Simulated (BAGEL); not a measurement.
**AlSiH5SO (SMILES O[SiH]([AlH2])S) at HF/6-31G(d) (density fitting with qzvpp-jkfit, spherical functions)**

What is the vertical ionisation energy of AlSiH5SO at HF/6-31G* (density fitting with qzvpp-jkfit, spherical functions)? 

The calculation is run with BAGEL 1.2.2.

2 further runs of the same task are left out: 2 that didn't finish.

## Step 1: The molecule

AlSiH5SO: 9 atoms, total charge 0, spin state singlet. As SMILES, `O[SiH]([AlH2])S`. The shape is that of a PBE0-D4/def2-TZVP optimisation. This is one conformer, not always the lowest.

Bond lengths: O1–Si2 1.648 Å, Si2–Al3 2.399 Å, Si2–S4 2.325 Å, O1–H5 0.959 Å, Si2–H6 1.485 Å, Al3–H7 1.583 Å, Al3–H8 1.588 Å, S4–H9 1.345 Å. Some angles: O1–Si2–Al3 129.3°, O1–Si2–S4 110.0°, Al3–Si2–S4 63.7°, O1–Si2–H6 105.2°, Al3–Si2–H6 125.5°, S4–Si2–H6 99.2°, Si2–O1–H5 116.0°, Si2–Al3–H7 117.6°, Si2–Al3–H8 115.8°, Si2–S4–H9 93.3°.

## Step 2: The energy at HF/6-31G(d) (density fitting with qzvpp-jkfit, spherical functions)

File job.json:

```json
{ "bagel": [

{
  "title": "molecule",
  "basis": "6-31gs.json",
  "df_basis": "qzvpp-jkfit",
  "angstrom": true,
  "geometry": [
    { "atom": "O", "xyz": [   -1.475600,   -1.269400,    1.021900 ] },
    { "atom": "Si", "xyz": [   -1.055800,   -0.073100,   -0.030800 ] },
    { "atom": "Al", "xyz": [    0.910000,    1.301600,   -0.062400 ] },
    { "atom": "S", "xyz": [    0.680600,   -0.789900,   -1.400300 ] },
    { "atom": "H", "xyz": [   -1.019800,   -1.266100,    1.865700 ] },
    { "atom": "H", "xyz": [   -2.149400,   -0.036300,   -1.034900 ] },
    { "atom": "H", "xyz": [    0.913000,    2.556400,   -1.026800 ] },
    { "atom": "H", "xyz": [    1.991000,    0.986700,    1.057000 ] },
    { "atom": "H", "xyz": [    1.294300,   -1.456200,   -0.406600 ] }
  ]
},
{ "title": "hf" },
{ "title": "print", "file": "orbitals.molden", "orbitals": true }

]}
```

The basis set 6-31G* is read from a file made from the Basis Set Exchange's data (not shown).

Started as:

```console
BAGEL_NUM_THREADS=1 BAGEL job.json > job.out
```

The log of the run:

```text
* using 1 threads per process

  ===============================================================
  ===============================================================

  *** Geometry ***

  { "atom" : "O", "xyz" : [     -2.788480,     -2.398818,      1.931111 ] },
  { "atom" : "Si", "xyz" : [     -1.995173,     -0.138139,     -0.058204 ] },
  { "atom" : "Al", "xyz" : [      1.719651,      2.459668,     -0.117919 ] },
  { "atom" : "S", "xyz" : [      1.286148,     -1.492695,     -2.646183 ] },
  { "atom" : "H", "xyz" : [     -1.927143,     -2.392582,      3.525662 ] },
  { "atom" : "H", "xyz" : [     -4.061777,     -0.068597,     -1.955678 ] },
  { "atom" : "H", "xyz" : [      1.725320,      4.830896,     -1.940371 ] },
  { "atom" : "H", "xyz" : [      3.762445,      1.864593,      1.997441 ] },
  { "atom" : "H", "xyz" : [      2.445873,     -2.751819,     -0.768363 ] },

  Number of auxiliary basis functions:      551

  Since a DF basis is specified, we compute 2- and 3-index integrals:
    o Being stored without compression. Storage requirement is 0.027 GB

  Number of basis functions:       78
  Number of electrons      :       56

    * METHOD: MOLECULE                             0.34

  *** RHF ***

  === Nuclear Repulsion ===
   264.4731937594

      * DIIS with orbital gradients will be used.

  === RHF iteration (6-31gs.json) ===
      0      -1005.96140292          0.01831228           0.11
      1      -1006.07248687          0.01211695           0.10
      2      -1006.13686746          0.00149180           0.10
      3      -1006.13880057          0.00025784           0.10
      4      -1006.13887038          0.00007393           0.10
      5      -1006.13887769          0.00001893           0.10
      6      -1006.13887836          0.00000668           0.10
      7      -1006.13887845          0.00000209           0.10
      8      -1006.13887846          0.00000062           0.10
      9      -1006.13887846          0.00000018           0.10
     10      -1006.13887846          0.00000006           0.10
     11      -1006.13887846          0.00000002           0.10
     12      -1006.13887846          0.00000001           0.10
    * SCF iteration converged.

    * Permanent dipole moment:
           (    0.053778,     0.030456,    -0.864099) a.u.

    * METHOD: HF                                   1.58

    * METHOD: PRINT                                0.02

  ===============================================================
```

Wall time 2.1 s (1 thread of Arm Neoverse V1, shared host); peak memory 0.13 GiB.

## Step 3: The doublet cation, same level

File input.json:

```json
{ "bagel": [

{
  "title": "molecule",
  "basis": "6-31gs.json",
  "df_basis": "qzvpp-jkfit",
  "angstrom": true,
  "geometry": [
    { "atom": "O", "xyz": [      -1.475600,      -1.269400,       1.021900 ] },
    { "atom": "Si", "xyz": [      -1.055800,      -0.073100,      -0.030800 ] },
    { "atom": "Al", "xyz": [       0.910000,       1.301600,      -0.062400 ] },
    { "atom": "S", "xyz": [       0.680600,      -0.789900,      -1.400300 ] },
    { "atom": "H", "xyz": [      -1.019800,      -1.266100,       1.865700 ] },
    { "atom": "H", "xyz": [      -2.149400,      -0.036300,      -1.034900 ] },
    { "atom": "H", "xyz": [       0.913000,       2.556400,      -1.026800 ] },
    { "atom": "H", "xyz": [       1.991000,       0.986700,       1.057000 ] },
    { "atom": "H", "xyz": [       1.294300,      -1.456200,      -0.406600 ] }
  ]
},

{
  "title": "uhf",
  "charge": 1,
  "nopen": 1
},

{
  "title": "print",
  "file": "orbitals.molden",
  "orbitals": true
}

]}
```

The basis set 6-31G* is read from a file made from the Basis Set Exchange's data (not shown).

Started as:

```console
BAGEL_NUM_THREADS=1 BAGEL input.json > input.out
```

The log of the run:

```text
* using 1 threads per process

  ===============================================================
  ===============================================================

  *** Geometry ***

  { "atom" : "O", "xyz" : [     -2.788480,     -2.398818,      1.931111 ] },
  { "atom" : "Si", "xyz" : [     -1.995173,     -0.138139,     -0.058204 ] },
  { "atom" : "Al", "xyz" : [      1.719651,      2.459668,     -0.117919 ] },
  { "atom" : "S", "xyz" : [      1.286148,     -1.492695,     -2.646183 ] },
  { "atom" : "H", "xyz" : [     -1.927143,     -2.392582,      3.525662 ] },
  { "atom" : "H", "xyz" : [     -4.061777,     -0.068597,     -1.955678 ] },
  { "atom" : "H", "xyz" : [      1.725320,      4.830896,     -1.940371 ] },
  { "atom" : "H", "xyz" : [      3.762445,      1.864593,      1.997441 ] },
  { "atom" : "H", "xyz" : [      2.445873,     -2.751819,     -0.768363 ] },

  Number of auxiliary basis functions:      551

  Since a DF basis is specified, we compute 2- and 3-index integrals:
    o Being stored without compression. Storage requirement is 0.027 GB

  Number of basis functions:       78
  Number of electrons      :       56

    * METHOD: MOLECULE                             0.34

  *** Open-shell HF ***

  === Nuclear Repulsion ===
   264.4731937594

      * DIIS with orbital gradients will be used.

  === UHF iteration (6-31gs.json) ===
      0      -1005.61595617          0.03838630           0.21
      1      -1005.74336627          0.02787378           0.20
      2      -1005.79062537          0.01973662           0.20
      3      -1005.83313933          0.00118775           0.20
      4      -1005.83393458          0.00044972           0.20
      5      -1005.83410718          0.00019700           0.20
      6      -1005.83418747          0.00013098           0.20
      7      -1005.83423156          0.00009091           0.20
      8      -1005.83425756          0.00005295           0.21
      9      -1005.83426558          0.00001960           0.20
     10      -1005.83426632          0.00000792           0.20
     11      -1005.83426645          0.00000436           0.20
     12      -1005.83426650          0.00000214           0.20
     13      -1005.83426652          0.00000127           0.20
     14      -1005.83426653          0.00000085           0.20
     15      -1005.83426653          0.00000047           0.20
     16      -1005.83426653          0.00000022           0.20
     17      -1005.83426653          0.00000012           0.21
     18      -1005.83426653          0.00000007           0.21
     19      -1005.83426653          0.00000003           0.21
     20      -1005.83426653          0.00000002           0.20
     21      -1005.83426653          0.00000001           0.21
     22      -1005.83426653          0.00000001           0.21
    * SCF iteration converged.

    * S^2 (UHF) is 0.7726

    * Permanent dipole moment:
           (   -0.041307,    -0.496974,    -0.828513) a.u.

    * METHOD: UHF                                  4.94

    * METHOD: PRINT                                0.02

  ===============================================================
```

Run time: 5.7 s. Hardware: 1 thread of Arm Neoverse V1, shared host; peak memory 0.13 GiB.

## Step 4: Outcome

Level: HF/6-31G* (density fitting with qzvpp-jkfit, spherical functions).

| quantity | value |
| --- | --- |
| singlet AlSiH5SO: total energy | -1006.13888 Eh |
| singlet AlSiH5SO: dipole moment | 2.20 D |
| singlet AlSiH5SO: HOMO energy | -9.26 eV |
| singlet AlSiH5SO: LUMO energy | 2.23 eV |
| singlet AlSiH5SO: HOMO–LUMO gap | 11.50 eV |
| doublet cation: total energy | -1005.83427 Eh |
| doublet cation: ⟨S²⟩ | 0.773 |
| vertical ionisation energy (to the doublet cation) | 8.289 eV |

**Reading.** The vertical ionisation energy comes to 8.29 eV (191 kcal/mol). The negative HOMO energy of the first species, 9.26 eV, lies 0.97 eV above that difference.
